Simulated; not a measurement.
# BAu: from a guess to a relaxed structure

Where does this trial cell of BAu go when cell and atoms are let free?

Program: an electronic-structure code. Level of theory: DFT PBE, scalar-relativistic, plane waves, PAW. These are calculated values, not measurements.

## Step 1: The system as given

Symmetry: P-6m2, No. 187, hexagonal system. The conventional cell has a = 2.797 Å, b = 2.797 Å, c = 3.629 Å, α = 90.00°, β = 90.00°, γ = 120.00°. Around B (site symmetry -6m2) lie 6 Au at 2.43 Å. Au (site symmetry -6m2) has 6 B at 2.43 Å as nearest neighbours.

Structure file:

```
B Au
1.0
     2.79687    0.00000    0.00000
    -1.39843    2.42216    0.00000
     0.00000    0.00000    3.62947
B Au
1 1
Direct
  0.00000 0.00000 0.00000
  0.33333 0.66667 0.50000
```

The cell is invented: close-packed layers stacked AB|A (P-6m2, No. 187). Lengths come from tabulated atomic sizes and are only a guess.

## Step 2: A first look at the guess

input.yaml

```yaml
crystal:
  lattice:
    - [2.7968674, 0.0, 0.0]
    - [-1.3984337, 2.42215822, 0.0]
    - [0.0, 0.0, 3.6294685]
  atoms:
    - { symbol: B, position: [0.0, 0.0, 0.0] }
    - { symbol: Au, position: [0.33333333, 0.66666667, 0.5] }
basis:
  ecutwfc: 420
kpoints:
  mp_grid: { grid: [9, 9, 6] }
hamiltonian:
  xc: pbe
scf:
  occupations: { method: gaussian, width: 0.1 }
  lower_state_search: "off"
output:
  forces: true
  stress: true
  eigenvalues: true
```

Started as:

```console
$ dft run input.yaml --threads 1 --pin off --max-ram 2048MiB --backend cpu --events-out ev --progress --plain --runs-dir out
```

The program printed:

```text
[... 32 lines left out ...]
SCF 1 converged in 6 iterations: F = -13302.739478 eV  dr2 = 3.75e-10
SCF converged after 6 iterations
Free energy (F): -13302.739478 eV
Harris-Foulkes:  -13302.739478 eV  (|F-HF|=1.00e-10)
Internal energy: -13302.734935 eV  (E = F + TS)
E sigma→0 (E₀):  -13302.737207 eV
Entropy (-TS):   -0.004543 eV (-2.272 meV/atom)
Fermi energy:    18.410012 eV
--- Per-component energies (eV) ---
  E_band       = -242.781346
  E_kinetic    = 646.268718
  E_local      = -2155.777819  (includes V_loc(G=0)·N_el)
  E_nonlocal   = 85.070266
  E_hartree    = 927.904663
  E_xc         = -259.069502
  E_vxc        = -312.174878  (∫ρ·V_xc dr)
  E_paw        = -9783.853991  (= ΣΔE_a)
  E_vpaw       = -361.977498  (= ΣTr[D̂ρ^β])
  E_aug_tail   = 0.001416  (compensation charges beyond the density's cutoff)
  E_ewald      = -2763.278686
  E_smearing   = -0.004543  (= −TS)
  E_closure    = 0.000000  (closes the sum)
  Σ components = -13302.739478   (vs F -13302.739478, Δ=0.00e0)
--- Forces (eV/Å), atoms counted from 1 ---
  atom   1  B     -0.00000000     0.00000000     0.00000000
  atom   2  Au     0.00000000    -0.00000000     0.00000000
  max |Σ_I F_I| component: 5.92e-16 eV/Å
--- Stress (GPa, compression-positive) ---
       19.065454       0.000000       0.000000
       -0.000000      19.065454       0.000000
        0.000000       0.000000     -13.437310
  P = ⅓ Tr σ = 8.2312 GPa (82.312 kbar)
--- Band table (eV; the first three rows and the last of 48) ---
  k-point 0: bands = ["-88.6673", "-40.1696", "-39.9636", "-39.9636", "5.3174", "10.2623", "12.2263", "12.2263", "14.0318", "14.0318", "15.5409", "22.3511", "23.4675", "23.4675", "30.2969"]
  k-point 1: bands = ["-88.6673", "-40.1713", "-39.9635", "-39.9635", "5.6648", "10.1186", "12.2565", "12.2565", "13.9494", "13.9494", "14.5449", "23.4760", "23.4760", "23.6553", "30.4500"]
  k-point 2: bands = ["-88.6672", "-40.1747", "-39.9633", "-39.9633", "6.6503", "9.4578", "12.3198", "12.3198", "13.1319", "13.7883", "13.7883", "23.4566", "23.4566", "25.9023", "30.9504"]
  k-point 47: bands = ["-88.6526", "-40.1416", "-40.1356", "-40.1332", "9.8156", "10.6917", "11.3721", "12.4342", "13.8261", "15.6523", "18.8389", "19.5231", "19.9260", "20.7519", "23.2908"]
```

Wall time 1.9 s (1 thread of Arm Neoverse V2, shared host); peak memory 0.28 GiB.

Read-out: pressure 8.2 GPa, largest force 0.00 eV/Å, gap on this mesh none (metal). A guess like this is first relaxed loosely on the coarse mesh.

## Step 3: Coarse relaxation

input.yaml: that of step 2 with these lines changed.

```diff
@@ -21 +21,6 @@
   eigenvalues: true
+relax:
+  adjacent_minimum: "off"
+  f_tol: 0.04
+  max_steps: 70
+  cell: { stress_tol: 0.4 }
```

Started as:

```console
$ dft run input.yaml --threads 1 --pin off --max-ram 2048MiB --backend cpu --events-out ev --progress --plain --runs-dir out
```

The program printed:

```text
Warning: RAYON_NUM_THREADS=1 ignored (pool sized by the plan → 1); use --threads N
Engine: dft, aarch64-unknown-linux-gnu
Pseudopotentials: kind: paw
Pseudopotential: B, paw, valence charge 3, recommended cutoff 420 eV (normal), B.paw
Pseudopotential: Au, paw, valence charge 19, recommended cutoff 420 eV (normal), Au.paw
Functional definition: PBE
  parameter kappa = 0.804
  parameter beta = 0.06672455060314922
  exchange = pbe_x(kappa = kappa, mu = beta*pi^2/3)
  correlation = pbe_c(beta = beta)
Crystal: 2 atoms, lattice volume = 24.588 Å³
Basis set: ecut = 420 eV, 481 PW (Γ), exchange–correlation on 40×40×50 points (8 copies of the dense FFT grid, shifted against one another)
Bands: 15, of which v1, the nominal top of the filled ones, is band 11 counted from 1 (10 counted from 0)
Symmetry: 12 space group operations
Space group: P-6m2 (ITA 187), of the structure as read, at distance tolerance 2.9e-5 Å
k-points: 48 of 486 (time reversal used)
Non-local potential: B, projectors of the file, l = 0: 2, l = 1: 2, l = 2: 1
Non-local potential: Au, projectors of the file, l = 0: 3, l = 1: 2, l = 2: 2, l = 3: 1
PAW form: soft (Blöchl's): semilocal exchange-correlation on the pseudo side does not see the compensation charge
PAW one-centre angular grid: B, 110 points (default); XC on 64 Gauss nodes
PAW one-centre angular grid: Au, 590 points (default); XC on 64 Gauss nodes
Initial density: superposition of atomic densities (neutral atoms: chi_scale 0, normalization atom), corrected by the library's trained network
Initial wavefunctions: pseudopotential atomic-orbital guess
Functional: x = pbe(κ = 0.804, μ = 0.2195149727645171), c = pbe(β = 0.06672455060314922)
SCF iter   1: F=—  HF=-13302.738644 eV  |F-HF|=—  |Δ(HF+E_count)|=         —  Δρ=5.90e-3  dr2=2.77e-3  ethr=1.77e-3  ⟨swp⟩=4.4  Hψ=3237  notcnv=0
preconditioner: auto → none  [metal: Δε(μ)=0.110 eV  Ē_g=11.028 eV  σ=0.100 eV  W_gap=0.46  n_scr=8 (ndim 8)  ℏωp=28.0 eV  f_vac=0.000  D(μ)=0.91/eV (n_scr^D=2)  sad-step TF]
SCF iter   2: F=—  HF=-13302.739382 eV  |F-HF|=—  |Δ(HF+E_count)|=   7.38e-4  Δρ=3.34e-3  dr2=1.15e-3  ethr=1.26e-5  ⟨swp⟩=2.2  Hψ=1325  notcnv=0
SCF iter   3: F=—  HF=-13302.739464 eV  |F-HF|=—  |Δ(HF+E_count)|=   8.19e-5  Δρ=2.05e-4  dr2=1.03e-5  ethr=5.21e-6  ⟨swp⟩=2.1  Hψ=1027  notcnv=0
SCF iter   4: F=—  HF=-13302.739478 eV  |F-HF|=—  |Δ(HF+E_count)|=   1.40e-5  Δρ=6.38e-5  dr2=3.57e-7  ethr=4.66e-8  ⟨swp⟩=2.4  Hψ=1089  notcnv=0
iter 5 did not close the SCF: its close was put off for the readings that it lacked (scf_convergence_deferred on its scf_iter line)
SCF iter   5: F=-13302.739478 eV  HF=-13302.739478 eV  |F-HF|=1.31e-8  |Δ(HF+E_count)|=   4.19e-7  Δρ=1.30e-5  dr2=2.84e-8  ethr=1.62e-9  ⟨swp⟩=2.0  Hψ=1203  notcnv=0
SCF iter   6: F=-13302.739478 eV  HF=-13302.739478 eV  |F-HF|=9.09e-11  |Δ(HF+E_count)|=   1.34e-9  Δρ=1.69e-6  dr2=3.74e-10  ethr=1.29e-10  ⟨swp⟩=2.0  Hψ=2336  notcnv=0
SCF 1 converged in 6 iterations: F = -13302.739478 eV  dr2 = 3.74e-10
relax step   1: F+E_penalty+E_count = -13302.73947803 eV  Δ(F+E_penalty+E_count) = +0.000e0 eV  max|allowed force component| = 2.776e-16 eV/Å  Δτ_max = 0.0000 Å  P = +8.231 GPa  Ω = 24.588 Å³  (6 SCF iters, dr2 threshold 1.00e-7 eV, accepted)
Crystal: 2 atoms, lattice volume = 25.928 Å³
Basis set: ecut = 420 eV, 515 PW (Γ), exchange–correlation on 40×40×50 points (8 copies of the dense FFT grid, shifted against one another)
Initial density: handed on by an earlier stage of this run
Initial wavefunctions: those handed on with the density
iter 1 solved again at ethr=4.73e-5 eV; its pass at ethr=3.10e-3 eV (dr2=1.04e-2 eV) is discarded
SCF iter   1: F=—  HF=-13303.018758 eV  |F-HF|=—  |Δ(HF+E_count)|=         —  Δρ=7.91e-3  dr2=1.02e-2  ethr=4.73e-5  ⟨swp⟩=1.4  Hψ=4812  notcnv=0
preconditioner: auto → none  [insulator: Δε(μ)=0.245 eV  Ē_g=10.721 eV  σ=0.100 eV  W_gap=0.69  n_scr=8 (ndim 8)  ℏωp=27.3 eV  f_vac=0.000  D(μ)=0.57/eV (n_scr^D=2)  ε∞_Penn≈7.5]
SCF iter   2: F=—  HF=-13303.016461 eV  |F-HF|=—  |Δ(HF+E_count)|=   2.30e-3  Δρ=3.52e-3  dr2=1.36e-3  ethr=4.63e-5  ⟨swp⟩=1.8  Hψ=960  notcnv=0
SCF iter   3: F=—  HF=-13303.016448 eV  |F-HF|=—  |Δ(HF+E_count)|=   1.30e-5  Δρ=6.61e-4  dr2=3.13e-5  ethr=6.18e-6  ⟨swp⟩=1.8  Hψ=942  notcnv=0
SCF iter   4: F=—  HF=-13303.016459 eV  |F-HF|=—  |Δ(HF+E_count)|=   1.12e-5  Δρ=8.37e-5  dr2=1.22e-6  ethr=1.42e-7  ⟨swp⟩=2.1  Hψ=1225  notcnv=0
iter 5 did not close the SCF: its close was put off for the readings that it lacked (scf_convergence_deferred on its scf_iter line)
SCF iter   5: F=-13303.016459 eV  HF=-13303.016459 eV  |F-HF|=8.26e-9  |Δ(HF+E_count)|=   1.59e-7  Δρ=1.79e-5  dr2=2.81e-8  ethr=5.55e-9  ⟨swp⟩=2.4  Hψ=1165  notcnv=0
SCF iter   6: F=-13303.016459 eV  HF=-13303.016459 eV  |F-HF|=1.78e-10  |Δ(HF+E_count)|=   1.32e-8  Δρ=1.75e-6  dr2=2.64e-10  ethr=1.28e-10  ⟨swp⟩=1.6  Hψ=2146  notcnv=0
SCF 2 converged in 6 iterations: F = -13303.016459 eV  dr2 = 2.64e-10
relax step   2: F+E_penalty+E_count = -13303.01645873 eV  Δ(F+E_penalty+E_count) = -2.770e-1 eV  max|allowed force component| = 3.146e-16 eV/Å  Δτ_max = 0.0000 Å  P = -3.360 GPa  Ω = 25.928 Å³  energy of the carried Pulay correction = -1.152e-3 eV  (6 SCF iters, dr2 threshold 2.00e-7 eV, accepted)
Crystal: 2 atoms, lattice volume = 25.573 Å³
Basis set: ecut = 420 eV, 503 PW (Γ), exchange–correlation on 40×40×50 points (8 copies of the dense FFT grid, shifted against one another)
iter 1 solved again at ethr=1.11e-4 eV; its pass at ethr=3.10e-3 eV (dr2=2.44e-2 eV) is discarded
SCF iter   1: F=—  HF=-13303.178668 eV  |F-HF|=—  |Δ(HF+E_count)|=         —  Δρ=8.93e-3  dr2=2.34e-2  ethr=1.11e-4  ⟨swp⟩=1.0  Hψ=4431  notcnv=0
preconditioner: auto → none  [insulator: Δε(μ)=0.254 eV  Ē_g=10.870 eV  σ=0.100 eV  W_gap=0.82  n_scr=8 (ndim 8)  ℏωp=27.5 eV  f_vac=0.000  D(μ)=0.20/eV (n_scr^D=0)  ε∞_Penn≈7.4]
SCF iter   2: F=—  HF=-13303.173370 eV  |F-HF|=—  |Δ(HF+E_count)|=   5.30e-3  Δρ=3.27e-3  dr2=2.66e-3  ethr=1.07e-4  ⟨swp⟩=1.5  Hψ=866  notcnv=0
SCF iter   3: F=—  HF=-13303.172748 eV  |F-HF|=—  |Δ(HF+E_count)|=   6.22e-4  Δρ=5.98e-4  dr2=6.66e-5  ethr=1.21e-5  ⟨swp⟩=1.8  Hψ=810  notcnv=0
SCF iter   4: F=—  HF=-13303.172763 eV  |F-HF|=—  |Δ(HF+E_count)|=   1.45e-5  Δρ=1.26e-4  dr2=1.07e-6  ethr=3.03e-7  ⟨swp⟩=2.4  Hψ=1005  notcnv=0
iter 5 did not close the SCF: its close was put off for the readings that it lacked (scf_convergence_deferred on its scf_iter line)
SCF iter   5: F=-13303.172763 eV  HF=-13303.172763 eV  |F-HF|=7.63e-9  |Δ(HF+E_count)|=   7.41e-7  Δρ=1.12e-5  dr2=9.98e-9  ethr=4.85e-9  ⟨swp⟩=2.6  Hψ=1229  notcnv=0
SCF iter   6: F=-13303.172763 eV  HF=-13303.172763 eV  |F-HF|=6.18e-11  |Δ(HF+E_count)|=   9.13e-9  Δρ=1.42e-6  dr2=2.32e-10  ethr=4.54e-11  ⟨swp⟩=2.0  Hψ=2107  notcnv=0
SCF 3 converged in 6 iterations: F = -13303.172763 eV  dr2 = 2.32e-10
relax step   3: F+E_penalty+E_count = -13303.17276329 eV  Δ(F+E_penalty+E_count) = -1.563e-1 eV  max|allowed force component| = 2.961e-16 eV/Å  Δτ_max = 0.0000 Å  P = -1.582 GPa  Ω = 25.573 Å³  energy of the carried Pulay correction = -9.465e-4 eV  (6 SCF iters, dr2 threshold 2.00e-7 eV, accepted)
[... from here on, the SCF cycles and remarks between the steps are left out ...]
relax step   4: F+E_penalty+E_count = -13303.26158226 eV  Δ(F+E_penalty+E_count) = -8.882e-2 eV  max|allowed force component| = 3.516e-16 eV/Å  Δτ_max = 0.0000 Å  P = +2.216 GPa  Ω = 25.120 Å³  energy of the carried Pulay correction = -6.577e-4 eV  (6 SCF iters, dr2 threshold 2.00e-7 eV, accepted)
relax step   5: F+E_penalty+E_count = -13303.32883357 eV  Δ(F+E_penalty+E_count) = -6.725e-2 eV  max|allowed force component| = 2.591e-16 eV/Å  Δτ_max = 0.0000 Å  P = +2.966 GPa  Ω = 25.085 Å³  energy of the carried Pulay correction = -7.074e-4 eV  (6 SCF iters, dr2 threshold 2.00e-7 eV, accepted)
relax step   6: F+E_penalty+E_count = -13303.33783722 eV  Δ(F+E_penalty+E_count) = -9.004e-3 eV  max|allowed force component| = 2.405e-16 eV/Å  Δτ_max = 0.0000 Å  P = +1.154 GPa  Ω = 25.373 Å³  energy of the carried Pulay correction = -9.587e-4 eV  (6 SCF iters, dr2 threshold 2.00e-7 eV, accepted)
relax step   7: F+E_penalty+E_count = -13303.28229044 eV  Δ(F+E_penalty+E_count) = +5.555e-2 eV  max|allowed force component| = 1.110e-16 eV/Å  Δτ_max = 0.0000 Å  P = +0.041 GPa  Ω = 25.808 Å³  energy of the carried Pulay correction = -1.392e-3 eV  (6 SCF iters, dr2 threshold 2.00e-7 eV, rejected (line search))
relax step   8: F+E_penalty+E_count = -13303.34234216 eV  Δ(F+E_penalty+E_count) = -4.505e-3 eV  max|allowed force component| = 2.220e-16 eV/Å  Δτ_max = 0.0000 Å  P = -1.111 GPa  Ω = 25.717 Å³  energy of the carried Pulay correction = -1.246e-3 eV  (6 SCF iters, accepted)
relax step   9: F+E_penalty+E_count = -13303.34301529 eV  Δ(F+E_penalty+E_count) = -6.731e-4 eV  max|allowed force component| = 2.220e-16 eV/Å  Δτ_max = 0.0000 Å  P = +0.651 GPa  Ω = 25.527 Å³  energy of the carried Pulay correction = -1.111e-3 eV  (6 SCF iters, dr2 threshold 2.00e-7 eV, accepted)
relax step  10: F+E_penalty+E_count = -13303.34348433 eV  Δ(F+E_penalty+E_count) = -4.690e-4 eV  max|allowed force component| = 1.850e-16 eV/Å  Δτ_max = 0.0000 Å  P = -0.021 GPa  Ω = 25.594 Å³  energy of the carried Pulay correction = -1.157e-3 eV  (6 SCF iters, dr2 threshold 2.00e-7 eV, accepted)
relax step  11: F+E_penalty+E_count = -13303.36557179 eV  Δ(F+E_penalty+E_count) = -2.209e-2 eV  max|allowed force component| = 1.850e-16 eV/Å  Δτ_max = 0.0000 Å  P = +1.188 GPa  Ω = 25.594 Å³  stress off target by 1.86e0 GPa  SCF on the basis re-selected at this cell (its energy is not comparable with the rows above)  (6 SCF iters)
relax step  12: F+E_penalty+E_count = -13303.36833529 eV  Δ(F+E_penalty+E_count) = -2.763e-3 eV  max|allowed force component| = 1.850e-16 eV/Å  Δτ_max = 0.0000 Å  P = +0.231 GPa  Ω = 25.802 Å³  energy of the carried Pulay correction = -1.261e-4 eV  (6 SCF iters, dr2 threshold 2.00e-7 eV, accepted)
iter 1 solved again at ethr=7.18e-9 eV; its pass at ethr=3.10e-3 eV (dr2=1.58e-6 eV) is discarded
SCF iter   1: F=—  HF=-13303.368457 eV  |F-HF|=—  |Δ(HF+E_count)|=         —  Δρ=1.43e-4  dr2=1.46e-7  ethr=7.18e-9  ⟨swp⟩=4.0  Hψ=5616  notcnv=0
preconditioner: auto → none  [metal: Δε(μ)=0.057 eV  Ē_g=11.117 eV  σ=0.100 eV  W_gap=0.31  n_scr=8 (ndim 8)  ℏωp=27.4 eV  f_vac=0.000  D(μ)=0.59/eV (n_scr^D=0)]
SCF iter   2: F=—  HF=-13303.368475 eV  |F-HF|=—  |Δ(HF+E_count)|=   1.80e-5  Δρ=7.13e-5  dr2=3.40e-8  ethr=6.66e-10  ⟨swp⟩=1.0  Hψ=720  notcnv=0
iter 3 did not close the SCF: its close was put off for the readings that it lacked (scf_convergence_deferred on its scf_iter line)
SCF iter   3: F=-13303.368481 eV  HF=-13303.368481 eV  |F-HF|=1.02e-8  |Δ(HF+E_count)|=   5.58e-6  Δρ=3.26e-6  dr2=3.46e-10  ethr=1.55e-10  ⟨swp⟩=2.1  Hψ=1034  notcnv=0
iter 4 did not close the SCF: its close was put off for the readings that it lacked (scf_convergence_deferred on its scf_iter line)
SCF iter   4: F=-13303.368481 eV  HF=-13303.368481 eV  |F-HF|=7.64e-11  |Δ(HF+E_count)|=   1.03e-8  Δρ=4.00e-7  dr2=9.65e-12  ethr=1.57e-12  ⟨swp⟩=2.4  Hψ=1267  notcnv=0
iter 5 did not close the SCF: its close was put off for the readings that it lacked (scf_convergence_deferred on its scf_iter line)
SCF iter   5: F=-13303.368481 eV  HF=-13303.368481 eV  |F-HF|=0.00e0  |Δ(HF+E_count)|=  7.82e-11  Δρ=4.50e-8  dr2=1.84e-13  ethr=1.00e-12  ⟨swp⟩=1.0  Hψ=720  notcnv=0
iter 6 did not close the SCF: its close was put off for the readings that it lacked (scf_convergence_deferred on its scf_iter line)
SCF iter   6: F=-13303.368481 eV  HF=-13303.368481 eV  |F-HF|=3.64e-12  |Δ(HF+E_count)|=  1.82e-12  Δρ=8.72e-9  dr2=4.93e-15  ethr=1.00e-12  ⟨swp⟩=1.0  Hψ=720  notcnv=0
SCF iter   7: F=-13303.368481 eV  HF=-13303.368481 eV  |F-HF|=5.46e-12  |Δ(HF+E_count)|=    0.00e0  Δρ=1.29e-9  dr2=7.20e-17  ethr=1.00e-12  ⟨swp⟩=1.0  Hψ=1632  notcnv=0
SCF 13 converged in 7 iterations: F = -13303.368481 eV  dr2 = 7.20e-17
relax step  13: F+E_penalty+E_count = -13303.36848092 eV  Δ(F+E_penalty+E_count) = -1.456e-4 eV  max|allowed force component| = 2.405e-16 eV/Å  Δτ_max = 0.0000 Å  P = +0.231 GPa  Ω = 25.802 Å³  stress off target by 2.56e-1 GPa  SCF on the basis re-selected at this cell (its energy is not comparable with the rows above)  (7 SCF iters)
basis re-selected at this cell: Δ(F+E_penalty+E_count) = -1.456e-4 eV, ΔP = -0.001 GPa vs the last step (what re-selecting the basis moved, of the pressure what is left beyond the Pulay correction that the steps carried, after the strain that the cell walked since its last selection, with what the two solves' SCF thresholds leave and, on support functions, any second-order correction that the steps lacked; it is no measure of the basis error at this ecutwfc). This SCF's stress stands 2.56e-1 GPa from its target on what of the cell is left free (relax.cell.stress_tol is 4.00e-1 GPa) and its largest allowed force component is 2.41e-16 eV/Å (relax.f_tol is 4.00e-2 eV/Å): within both
SCF converged after 7 iterations
Free energy (F): -13303.368481 eV
Harris-Foulkes:  -13303.368481 eV  (|F-HF|=5.46e-12)
Internal energy: -13303.365555 eV  (E = F + TS)
E sigma→0 (E₀):  -13303.367018 eV
Entropy (-TS):   -0.002926 eV (-1.463 meV/atom)
Fermi energy:    17.195193 eV
--- Per-component energies (eV) ---
  E_band       = -269.497534
  E_kinetic    = 645.865550
  E_local      = -2118.337676  (includes V_loc(G=0)·N_el)
  E_nonlocal   = 83.481601
  E_hartree    = 896.390810
  E_xc         = -259.022988
  E_vxc        = -312.071610  (∫ρ·V_xc dr)
  E_paw        = -9783.225584  (= ΣΔE_a)
  E_vpaw       = -361.218504  (= ΣTr[D̂ρ^β])
  E_aug_tail   = 0.001484  (compensation charges beyond the density's cutoff)
  E_ewald      = -2768.518752
  E_smearing   = -0.002926  (= −TS)
  E_closure    = 0.000000  (closes the sum)
  Σ components = -13303.368481   (vs F -13303.368481, Δ=0.00e0)
--- Forces (eV/Å), atoms counted from 1 ---
  atom   1  B     -0.00000000     0.00000000     0.00000000
  atom   2  Au     0.00000000    -0.00000000     0.00000000
  max |Σ_I F_I| component: 2.22e-16 eV/Å
--- Stress (GPa, compression-positive) ---
        0.255617       0.000000       0.000000
       -0.000000       0.255617       0.000000
        0.000000       0.000000       0.180409
  P = ⅓ Tr σ = 0.2305 GPa (2.305 kbar)
--- Band table (eV; the first three rows and the last of 48) ---
  k-point 0: bands = ["-89.9536", "-41.4005", "-41.3005", "-41.3005", "4.4889", "9.7306", "10.6629", "10.6629", "12.6538", "12.6538", "19.0189", "20.4530", "20.4530", "23.5740", "28.1571"]
  k-point 1: bands = ["-89.9524", "-41.4355", "-41.2975", "-41.2975", "5.0667", "10.0227", "10.8166", "10.8166", "12.1492", "12.1492", "17.4382", "20.7084", "20.7084", "23.9165", "28.6768"]
  k-point 2: bands = ["-89.9498", "-41.5049", "-41.2914", "-41.2914", "6.6159", "10.1941", "11.0134", "11.0134", "11.4682", "11.4682", "15.3686", "20.6692", "20.6692", "24.6350", "29.5763"]
  k-point 47: bands = ["-89.9472", "-41.5333", "-41.3180", "-41.3161", "8.1075", "8.9835", "10.2047", "11.9370", "13.4360", "14.7353", "17.1564", "17.9416", "19.4966", "20.9160", "21.1648"]
--- Relaxed structure (11 steps of the walk, 10 accepted, 2 SCFs on fresh bases) ---
  F+E_penalty+E_count = -13303.36848092 eV   max|allowed force component| = 2.405e-16 eV/Å   (the final SCF, on the basis selected at the relaxed cell)
  cell:  # Å, volume = 25.8022 Å³
    - [3.2361882853941584, 9.879583090476088e-34, 0.0]
    - [-1.6180941426970792, 2.8026212665809465, 0.0]
    - [0.0, 0.0, 2.8448443869123023]
  atoms:
    - { symbol: B, position: [-1.8503717008154228e-17, -9.251858607474692e-18, 0.0] }
    - { symbol: Au, position: [0.33333333333333337, 0.6666666666666667, 0.5] }
```

It took 22 s on 1 thread of Arm Neoverse V2, shared host; peak memory 0.29 GiB.

Step by step:

| step | energy from step 1 (eV/cell) | largest force component (eV/Å) | pressure (GPa) | volume (Å³) |
| --- | --- | --- | --- | --- |
| 1 | 0.0000 | 0.0000 | 8.23 | 24.59 |
| 2 | -0.2770 | 0.0000 | -3.36 | 25.93 |
| 3 | -0.4333 | 0.0000 | -1.58 | 25.57 |
| 4 | -0.5221 | 0.0000 | 2.22 | 25.12 |
| 5 | -0.5894 | 0.0000 | 2.97 | 25.08 |
| 6 | -0.5984 | 0.0000 | 1.15 | 25.37 |
| 7 | -0.5428 | 0.0000 | 0.04 | 25.81 |
| 8 | -0.6029 | 0.0000 | -1.11 | 25.72 |
| 9 | -0.6035 | 0.0000 | 0.65 | 25.53 |
| 10 | -0.6040 | 0.0000 | -0.02 | 25.59 |
| 11 | -0.6261 | 0.0000 | 1.19 | 25.59 |
| 12 | -0.6289 | 0.0000 | 0.23 | 25.80 |
| 13 | -0.6290 | 0.0000 | 0.23 | 25.80 |

Step 1 is the start. Steps 11, 13 each repeat the geometry before them on a plane-wave basis chosen anew, so the energy can jump there without any move. Step 7 was tried and not accepted.

|  | before | after | change |
| --- | --- | --- | --- |
| a (Å) | 2.797 | 3.236 | +15.7 % |
| b (Å) | 2.797 | 3.236 | +15.7 % |
| c (Å) | 3.629 | 2.845 | -21.6 % |
| volume (Å³/atom) | 12.29 | 12.90 | +4.9 % |
| shortest distance (Å) | 2.429 | 2.348 | -3.3 % |
| space group (0.01 Å) | P-6m2 | P-6m2 | same |

Forces and stress were held to the start's 12 operations: a distortion of lower symmetry was not tested.

(Part 1 of 2 ends here.)
